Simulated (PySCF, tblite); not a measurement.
# C₁₄H₈S₂: electronic excitations, NMR shifts

Aim: compute the electronic excitations, NMR shifts of C₁₄H₈S₂ (`C#Cc1ccc2c(c1)Sc1ccccc1S2`).

Programs: tblite 0.8.0 and PySCF 2.14.0, with routines of our own; each step states its level. All values are computed. Atoms count from 0.

## (1) The starting structure

24 atoms, charge 0, multiplicity 1; geometry from: force field, distance geometry or constructed start.

## (2) Optimising the geometry with GFN2-xTB

Job settings and geometry (Å):

```
{"job": {"kind": "relax", "xc": "GFN2-xTB", "basis": "xTB"}, "charge": 0, "multiplicity": 1}
C      5.671600     0.123300     0.363800
C      4.519800     0.187300    -0.002500
C      3.165700     0.254100    -0.424100
C      2.787700    -0.267800    -1.665100
C      1.456600    -0.197700    -2.072300
C      0.480100     0.400200    -1.263700
C      0.858400     0.935100    -0.021000
C      2.203600     0.862400     0.391400
S     -0.281600     1.745800     1.086500
C     -1.783300     0.808400     0.830400
C     -2.627100     0.630300     1.933800
C     -3.826000    -0.075300     1.814500
C     -4.197400    -0.600600     0.587600
C     -3.363600    -0.424600    -0.529100
C     -2.156700     0.281400    -0.414100
S     -1.184000     0.468000    -1.892700
H      6.681500     0.074800     0.687000
H      3.526400    -0.744600    -2.305500
H      1.186400    -0.607200    -3.043200
H      2.503600     1.276800     1.352300
H     -2.356500     1.047400     2.907500
H     -4.467800    -0.203300     2.680700
H     -5.125300    -1.142900     0.488000
H     -3.679100    -0.842400    -1.485700
```

Launch:

```
> OMP_NUM_THREADS=1 python large_run.py task.json out
```

One launch serves the whole session: the jobs run in the order shown.

Log:

```text
step      E/eV     max force
  0   -1101.01880    0.858
  1   -1101.05016    1.882
  2   -1101.06750    1.604
  3   -1101.09358    0.490
  4   -1101.10132    0.175
  5   -1101.10533    0.158
  6   -1101.10822    0.118
  7   -1101.11285    0.197
  8   -1101.11683    0.184
  9   -1101.11942    0.100
 10   -1101.12067    0.074
 11   -1101.12156    0.054
 12   -1101.12239    0.064
 13   -1101.12310    0.057
 14   -1101.12355    0.049
 15   -1101.12381    0.042
 16   -1101.12403    0.046
 17   -1101.12427    0.041
 18   -1101.12451    0.044
 19   -1101.12473    0.043
 20   -1101.12493    0.043
 21   -1101.12514    0.039
 22   -1101.12531    0.025
 23   -1101.12541    0.017
```

Relaxation path:

```
step  energy from step 0 (eV)  largest force (eV/Å)
   0                   0.0000                0.8581
   1                  -0.0314                1.8827
   2                  -0.0487                1.6038
   3                  -0.0748                0.4899
   4                  -0.0825                0.1752
   5                  -0.0865                0.1571
   6                  -0.0894                0.1186
   7                  -0.0940                0.1964
   8                  -0.0980                0.1840
   9                  -0.1006                0.1001
  10                  -0.1019                0.0741
  11                  -0.1028                0.0532
  12                  -0.1036                0.0632
  13                  -0.1043                0.0567
  14                  -0.1047                0.0486
  15                  -0.1050                0.0422
  16                  -0.1052                0.0468
  17                  -0.1055                0.0409
  18                  -0.1057                0.0437
  19                  -0.1059                0.0434
  20                  -0.1061                0.0431
  21                  -0.1063                0.0396
  22                  -0.1065                0.0247
  23                  -0.1066                0.0168
```

Close pairs (by a distance rule), those that changed most:

```csv
bond,before (Å),after (Å),change (Å)
C12–C13,1.405,1.382,-0.023
C6–C7,1.409,1.386,-0.023
S8–C9,1.789,1.773,-0.016
C3–C4,1.394,1.378,-0.015
C5–C6,1.405,1.390,-0.015
C10–C11,1.396,1.382,-0.014
C10–H20,1.093,1.079,-0.014
C13–C14,1.403,1.389,-0.014
```

The next job starts from the end point, and lists it.

## (3) Electronic excitations: TDDFT BHandHLYP/6-31G*

Job settings and geometry (Å):

```
{"job": {"kind": "uv", "basis": "6-31G*", "grid": 1, "kgrid": 0, "vcut": null, "nstates": 8, "ntriplets": 3, "tda": false, "delta": ["ip_vertical", "ea_vertical", "triplet_vertical"], "pop": true, "xc": "BHandHLYP"}, "charge": 0, "multiplicity": 1}
C      5.631643     0.136155     0.355881
C      4.485845     0.198840     0.003368
C      3.137637     0.261355    -0.419635
C      2.760822    -0.262950    -1.657686
C      1.441494    -0.210001    -2.053356
C      0.480823     0.385909    -1.243013
C      0.852452     0.914213    -0.012285
C      2.172872     0.839006     0.401738
S     -0.289973     1.742580     1.063597
C     -1.766736     0.790216     0.827974
C     -2.595750     0.614680     1.928734
C     -3.795862    -0.057792     1.798930
C     -4.165066    -0.584618     0.571591
C     -3.331948    -0.435619    -0.520391
C     -2.136892     0.262526    -0.401695
S     -1.171745     0.478980    -1.872999
H      6.631867     0.081872     0.666596
H      3.503855    -0.709688    -2.300416
H      1.136612    -0.616277    -3.005780
H      2.450051     1.251987     1.359772
H     -2.294548     1.029947     2.878238
H     -4.440632    -0.171050     2.656253
H     -5.100252    -1.111624     0.462626
H     -3.603609    -0.839743    -1.483506
```

With the program's defaults for keys left out, this is: TDDFT BHandHLYP/6-31G*, vertical, gas phase, core orbitals frozen in the response.

Log:

```text
start: PBE on a coarse grid of 22417 points
cycle   1  E = -1333.6203049624  dE =  2.774e+00  |g| = 6.929e-01  |ddm| = 6.261e+00
cycle   2  E = -1333.4623251290  dE =  1.580e-01  |g| = 1.005e+00  |ddm| = 2.118e+00
cycle   3  E = -1333.7197359036  dE = -2.574e-01  |g| = 3.394e-01  |ddm| = 1.650e+00
cycle   4  E = -1333.7551953523  dE = -3.546e-02  |g| = 1.007e-01  |ddm| = 5.691e-01
cycle   5  E = -1333.7575375140  dE = -2.342e-03  |g| = 3.836e-02  |ddm| = 1.728e-01
cycle   6  E = -1333.7578289063  dE = -2.914e-04  |g| = 2.228e-02  |ddm| = 6.034e-02
cycle   7  E = -1333.7579499465  dE = -1.210e-04  |g| = 6.841e-03  |ddm| = 2.691e-02
final grid: 97743 points
cycle   8  E = -1334.2412322672  dE = -2.615e-02  |g| = 6.672e-02  |ddm| = 1.023e+00
cycle   9  E = -1334.2418451357  dE = -6.129e-04  |g| = 5.994e-02  |ddm| = 1.916e-01
cycle  10  E = -1334.2427837918  dE = -9.387e-04  |g| = 1.637e-02  |ddm| = 9.020e-02
cycle  11  E = -1334.2428487936  dE = -6.500e-05  |g| = 8.518e-03  |ddm| = 2.556e-02
cycle  12  E = -1334.2428684100  dE = -1.962e-05  |g| = 1.628e-03  |ddm| = 1.094e-02
cycle  13  E = -1334.2428641879  dE =  4.222e-06  |g| = 7.673e-04  |ddm| = 2.888e-03
cycle  14  E = -1334.2428655489  dE = -1.361e-06  |g| = 2.789e-04  |ddm| = 1.366e-03
cycle  15  E = -1334.2428666255  dE = -1.077e-06  |g| = 6.226e-05  |ddm| = 5.888e-04
converged SCF energy = -1334.2428666255
Vertical ionisation energy (delta-SCF) = 7.4081 eV   <S^2> = 0.769
Vertical lowest triplet (delta-SCF) = 3.4139 eV   <S^2> = 2.085

Static polarisability (au): isotropic 174.378, principal 78.872 163.628 280.635

Singlet excitations
state   eV       nm        f      main configurations
  1   4.4135    280.9   0.05413   H->L 0.82
  2   4.8976    253.2   0.00245   H->L+1 0.56, H-1->L 0.19
  3   5.1553    240.5   0.07145   H-1->L 0.24, H->L+3 0.18, H->L+1 0.12
  4   5.2685    235.3   0.44480   H->L+2 0.38, H-1->L 0.20, H->L+4 0.11
  5   5.4448    227.7   0.04609   H->L+4 0.36, H->L+3 0.25, H->L+2 0.10
  6   5.6718    218.6   0.15014   H-2->L 0.17, H-4->L 0.17, H->L+3 0.15
  7   5.7484    215.7   0.06930   H-4->L 0.58
  8   5.9065    209.9   0.14012   H-2->L 0.24, H->L+4 0.19, H-1->L+1 0.19

Triplet excitations (Tamm-Dancoff, eV): 3.3035 3.7391 4.3028
```

It took 49 s on 1 thread of AMD EPYC 9R45, shared host; peak memory 0.55 GiB.

The orbitals next to the gap, with their largest atomic shares:

```csv
orbital,eV,atoms
HOMO−4,-9.01,"C0 49 %, C1 43 %"
HOMO−3,-8.45,"C7 13 %, C13 12 %, C4 12 %"
HOMO−2,-7.96,"C0 15 %, C11 14 %, C14 12 %"
HOMO−1,-7.37,"S8 24 %, C7 14 %, C10 10 %"
HOMO,-6.67,"S15 26 %, S8 20 %, C5 8 %"
LUMO,-0.01,"C5 21 %, C2 18 %, C0 13 %"
LUMO+1,0.61,"C7 19 %, C4 14 %, C14 11 %"
LUMO+2,0.84,"C12 24 %, C9 23 %, C10 14 %"
LUMO+3,0.97,"C11 14 %, C13 14 %, C10 14 %"
```

With each of the 8 states as a Gaussian band of 0.4 eV half-width at 1/e, the curve within the window shown has maxima at 231 nm (ε 26,000) L/(mol cm). Beyond the last state computed it falls off for lack of states. The curve at chosen wavelengths:

```csv
nm,ε (L/mol/cm)
200,5133
205,9510
210,14241
215,18462
220,21988
225,24792
230,26331
235,25803
240,22963
245,18496
250,13606
255,9352
260,6268
265,4360
270,3338
275,2835
280,2552
285,2309
290,2029
295,1707
300,1368
305,1046
310,765
315,537
320,364
325,238
```

Ground-state properties from the same run:

```
           property  computed
  dipole moment (D)      1.53
polarisability (Å³)     25.84
 HOMO–LUMO gap (eV)      6.66
      −ε(HOMO) (eV)      6.67
```

## (4) NMR shifts: GIAO B97-D/pcSseg-1

The job, as its differences from that of step 3:

```diff
@@ -1,2 +1,2 @@
-{"job": {"kind": "uv", "basis": "6-31G*", "grid": 1, "kgrid": 0, "vcut": null, "nstates": 8, "ntriplets": 3, "tda": false, "delta": ["ip_vertical", "ea_vertical", "triplet_vertical"], "pop": true, "xc": "BHandHLYP"}, "charge": 0, "multiplicity": 1}
+{"job": {"kind": "nmr", "basis": "pcSseg-1", "pop": false, "xc": "B97-D"}, "charge": 0, "multiplicity": 1}
 C      5.631643     0.136155     0.355881
```

Level: GIAO B97-D/pcSseg-1 NMR shielding, non-relativistic, gas phase.

Log:

```text
start: PBE on a coarse grid of 22417 points
cycle   1  E = -1333.2512998172  dE =  2.738e+00  |g| = 6.907e-01  |ddm| = 5.857e+00
cycle   2  E = -1333.0738451229  dE =  1.775e-01  |g| = 1.042e+00  |ddm| = 2.022e+00
cycle   3  E = -1333.3448849909  dE = -2.710e-01  |g| = 3.378e-01  |ddm| = 1.661e+00
cycle   4  E = -1333.3787716586  dE = -3.389e-02  |g| = 1.010e-01  |ddm| = 6.054e-01
cycle   5  E = -1333.3809922478  dE = -2.221e-03  |g| = 4.330e-02  |ddm| = 1.855e-01
cycle   6  E = -1333.3813590103  dE = -3.668e-04  |g| = 2.097e-02  |ddm| = 6.032e-02
cycle   7  E = -1333.3814623024  dE = -1.033e-04  |g| = 7.765e-03  |ddm| = 2.571e-02
final grid: 204789 points
cycle   8  E = -1334.1044440977  dE = -2.502e-03  |g| = 1.071e-01  |ddm| = 3.367e-01
cycle   9  E = -1334.0999121120  dE =  4.532e-03  |g| = 1.562e-01  |ddm| = 2.897e-01
cycle  10  E = -1334.1044611372  dE = -4.549e-03  |g| = 7.393e-02  |ddm| = 2.431e-01
cycle  11  E = -1334.1057751504  dE = -1.314e-03  |g| = 2.416e-02  |ddm| = 7.149e-02
cycle  12  E = -1334.1059331126  dE = -1.580e-04  |g| = 2.515e-03  |ddm| = 2.821e-02
cycle  13  E = -1334.1059353983  dE = -2.286e-06  |g| = 1.359e-03  |ddm| = 6.266e-03
cycle  14  E = -1334.1059346844  dE =  7.140e-07  |g| = 2.398e-04  |ddm| = 2.110e-03
cycle  15  E = -1334.1059362409  dE = -1.557e-06  |g| = 1.189e-04  |ddm| = 3.339e-04
cycle  16  E = -1334.1059366329  dE = -3.921e-07  |g| = 3.484e-05  |ddm| = 1.823e-04
converged SCF energy = -1334.1059366329

GIAO shielding tensors (ppm)
atom      isotropic    diamagn.    paramagn.     s11        s22        s33       span
  0 C      100.008     256.529    -156.521     42.486     52.943    204.594    162.108
  1 C       96.293     241.657    -145.364     -6.552      6.071    289.361    295.913
  2 C       62.213     260.406    -198.194    -26.387     50.094    162.931    189.318
  3 C       50.715     246.907    -196.192    -48.365     40.948    159.562    207.927
  4 C       55.214     249.226    -194.012    -39.197     49.454    155.384    194.580
  5 C       44.230     259.304    -215.074    -36.806     32.790    136.706    173.513
  6 C       44.401     259.871    -215.470    -38.704     35.414    136.493    175.197
  7 C       50.538     249.326    -198.787    -41.189     45.855    146.949    188.138
  8 S      360.098    1059.412    -699.314    167.166    396.466    516.661    349.494
  9 C       45.090     259.590    -214.500    -39.316     37.836    136.750    176.066
 10 C       54.844     247.968    -193.124    -40.778     49.673    155.638    196.416
 11 C       55.650     252.176    -196.526    -47.009     44.499    169.460    216.468
 12 C       55.779     252.225    -196.447    -46.737     44.624    169.448    216.185
 13 C       54.986     247.612    -192.626    -40.540     49.867    155.630    196.170
 14 C       45.031     259.446    -214.415    -39.430     38.323    136.201    175.631
 15 S      357.985    1059.046    -701.061    165.035    397.117    511.803    346.769
 16 H       29.065      33.846      -4.782     24.821     25.557     36.816     11.995
 17 H       24.484      29.569      -5.085     20.904     24.531     28.017      7.114
 18 H       24.585      31.588      -7.003     19.903     24.148     29.704      9.801
 19 H       24.336      32.658      -8.322     19.342     22.936     30.731     11.389
 20 H       24.507      32.159      -7.652     19.850     23.749     29.921     10.071
 21 H       24.663      27.720      -3.057     21.348     25.538     27.103      5.755
 22 H       24.663      27.505      -2.842     21.347     25.573     27.069      5.721
 23 H       24.522      31.812      -7.290     19.873     23.775     29.918     10.044
```

Wall time 13 s (1 thread of AMD EPYC 9R45, shared host); peak memory 0.57 GiB.

The references, computed at this level on geometries of the same kind, shield at (ppm): ¹H TMS 31.85, ¹³C TMS 181.8. Their shielding less the atom's gives the shift. The references are single molecules in the gas phase.

```csv
atoms,environment,σ (ppm),δ (ppm)
C5,aromatic carbon bearing sulfur,44.2,137.5
C6,aromatic carbon bearing sulfur,44.4,137.4
C14,aromatic carbon bearing sulfur,45.0,136.7
C9,aromatic carbon bearing sulfur,45.1,136.7
C7,aromatic CH,50.5,131.2
C3,aromatic CH,50.7,131.1
C10,aromatic CH,54.8,126.9
C13,aromatic CH,55.0,126.8
C4,aromatic CH,55.2,126.6
C11,aromatic CH,55.7,126.1
C12,aromatic CH,55.8,126.0
C2,substituted aromatic carbon,62.2,119.6
C1,alkyne carbon,96.3,85.5
C0,terminal alkyne carbon,100.0,81.8
H19,hydrogen on an aromatic CH,24.34,7.51
H17,hydrogen on an aromatic CH,24.48,7.36
H20,hydrogen on an aromatic CH,24.51,7.34
H23,hydrogen on an aromatic CH,24.52,7.33
H18,hydrogen on an aromatic CH,24.59,7.26
H22,hydrogen on an aromatic CH,24.66,7.19
H21,hydrogen on an aromatic CH,24.66,7.19
H16,hydrogen on a terminal alkyne carbon,29.06,2.78
S15,sulfide sulfur,358,–
S8,sulfide sulfur,360,–
```

Ring of atoms C2, C3, C4, C5, C6, C7: NICS(0) -7.0, NICS(1) -9.2, NICS(1)zz -20.7 ppm.

Ring of atoms C5, C6, S8, C9, C14, S15: NICS(0) -1.6, NICS(1) -2.4, NICS(1)zz 4.5 ppm.

Ring of atoms C9, C10, C11, C12, C13, C14: NICS(0) -7.3, NICS(1) -9.7, NICS(1)zz -23.1 ppm.

## (5) What came out

```
                                quantity                                                                                               value
       lowest singlet (BHandHLYP/6-31G*)                                                                         4.41 eV (281 nm), f = 0.054
brightest single state of those computed                                                                         state 4, 5.27 eV, f = 0.445
                          lowest triplet                                                                                             3.30 eV
       vertical ionisation energy (ΔSCF)                                                                                             7.41 eV
 ¹³C shifts against TMS (B97-D/pcSseg-1)  137.5, 137.4, 136.7, 136.7, 131.2, 131.1, 126.9, 126.8, 126.6, 126.1, 126.0, 119.6, 85.5, 81.8 ppm
  ¹H shifts against TMS (B97-D/pcSseg-1)                                                  7.51, 7.36, 7.34, 7.33, 7.26, 7.19, 7.19, 2.78 ppm
        shieldings of S (B97-D/pcSseg-1)                                                                             S15 358.0, S8 360.1 ppm
```

In words: The lowest singlet, at 4.41 eV, is HOMO→LUMO 0.82 and is bright; of the 8 states computed, the strongest absorption comes from state 4 at 5.27 eV. The lowest triplet lies 1.11 eV below the lowest singlet (triplets in Tamm-Dancoff, singlets in full TDDFT). ΔSCF puts the ionisation energy at 7.41 eV, 0.74 eV above −ε(HOMO). NICS(1)zz of -21 ppm above the planar ring from C2 marks a diatropic (aromatic) ring current. NICS(1)zz of -23 ppm above the planar ring from C9 marks a diatropic (aromatic) ring current.
